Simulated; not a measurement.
**FeB2: under pressure**

One table from this session's results is given with a row withheld; the runs are named, their logs left out.

Program: an electronic-structure code. Level of theory: DFT r2SCAN, scalar-relativistic, plane waves, PAW. These are calculated values, not measurements.

**The structure to begin with**

Symmetry: P6/mmm, No. 191, hexagonal system. The conventional cell has a = 3.045 Å, b = 3.045 Å, c = 3.035 Å, α = 90.00°, β = 90.00°, γ = 120.00°. Around Fe (site symmetry 6/mmm) lie 12 B at 2.32 Å. B (site symmetry -6m2) is surrounded by 3 B at 1.76 Å and 6 Fe at 2.32 Å.

As a file:

```cif
data_structure
_symmetry_space_group_name_H-M 'P6/mmm'
_symmetry_Int_Tables_number 191
_cell_length_a 3.0450
_cell_length_b 3.0450
_cell_length_c 3.0350
_cell_angle_alpha 90.000
_cell_angle_beta 90.000
_cell_angle_gamma 120.000
_cell_volume 24.37
loop_
_atom_site_label
_atom_site_type_symbol
_atom_site_symmetry_multiplicity
_atom_site_Wyckoff_symbol
_atom_site_fract_x
_atom_site_fract_y
_atom_site_fract_z
_atom_site_occupancy
Fe1 Fe 1 a 0.00000 0.00000 0.00000 1
B1 B 2 d 0.33333 0.66667 0.50000 1
```

The structure comes from the Crystallography Open Database.

Set-up of the first run:

(A quick probe on a coarse mesh, which set the mesh and smearing, is not shown.)

input.yaml reads:

```yaml
crystal:
  lattice:
    - [3.0450011455, 0.0, 0.0]
    - [-1.5225005728, 2.6370483466, 0.0]
    - [0.0, 0.0, 3.035]
  atoms:
    - { symbol: Fe, position: [0.0, 0.0, 0.0], spin: 3.31 }
    - { symbol: B, position: [0.3333333333, 0.6666666667, 0.5] }
    - { symbol: B, position: [0.6666666667, 0.3333333333, 0.5] }
basis:
  ecutwfc: 500
kpoints:
  mp_grid: { grid: [18, 18, 14] }
hamiltonian:
  xc: r2scan
scf:
  occupations: { method: gaussian, width: 0.1 }
output:
  forces: true
  stress: true
  eigenvalues: true
  populations: true
  write_density: true
  write_potential: true
  elf: true
  volumetric_format: npy
magnetization:
  spin_polarized: true
relax:
  adjacent_minimum: "off"
  f_tol: 0.005
  max_steps: 80
  cell: { stress_tol: 0.05 }
```

The run is started by

```console
$ dft run input.yaml --threads 1 --pin off --max-ram 2560MiB --backend cpu --events-out ev --progress --plain --runs-dir out
```

Steps of the session up to this table: Full relaxation; Relaxing at -1 GPa; Target pressure 1 GPa; 4 GPa; Target pressure 12 GPa; 25 GPa; Target pressure 50 GPa; Target pressure 90 GPa.

One table of the session follows, with a row left open; its other results are not shown here.

Lengths are those of the vectors of the cell that was run:

```
P (GPa)  V (Å³/atom)  a (Å)  b (Å)  c (Å)  ΔH (eV/atom)
     -1         8.16  2.984  2.984  3.174        -0.051
      0         8.11  2.980  2.980  3.165         0.000
      1            ?      ?      ?      ?             ?
      4         7.96  2.967  2.967  3.131         0.201
     12         7.67  2.943  2.943  3.069         0.591
     25         7.19  2.914  2.914  2.933         1.194
     50         6.25  2.928  2.928  2.526         2.211
     90         5.81  2.879  2.879  2.429         3.713
```

Q: Estimate the row for P (GPa) = 1 from the others.

Worked estimate for «V (Å³/atom)». A straight line through the neighbours (0, 8.11) and (4, 7.96) gives 8.11 + (7.96 − 8.11) × (1 − 0) / (4 − 0) = 8.07; a parabola fitted to 4 rows on both sides gives 8.08.

The run gave: V (Å³/atom): 8.07; a (Å): 2.977; b (Å): 2.977; c (Å): 3.156; ΔH (eV/atom): 0.051. In «V (Å³/atom)» the line misses by 0.00 and the parabola by +0.01.

ΔH is E + PV over the energy at zero pressure; a, b and c are the vectors of the computed cell. 

To keep in mind: Other structures may take over in this range; these runs cannot find them. Other magnetic orders or occupations could lie lower; they were not searched in full. Warnings in the runs' records: stability check not made.

Cost: 9 timed runs behind this (inputs of 3 atoms) took 6 s to 6.9 min of wall time each (median 2.7 min), on one thread of Arm Neoverse V2. Of these: r2SCAN single point, 6 s; r2SCAN cell relaxation, 3.8 min. Each time covers all that its run computed. The hosts were shared, and the program was a development build.
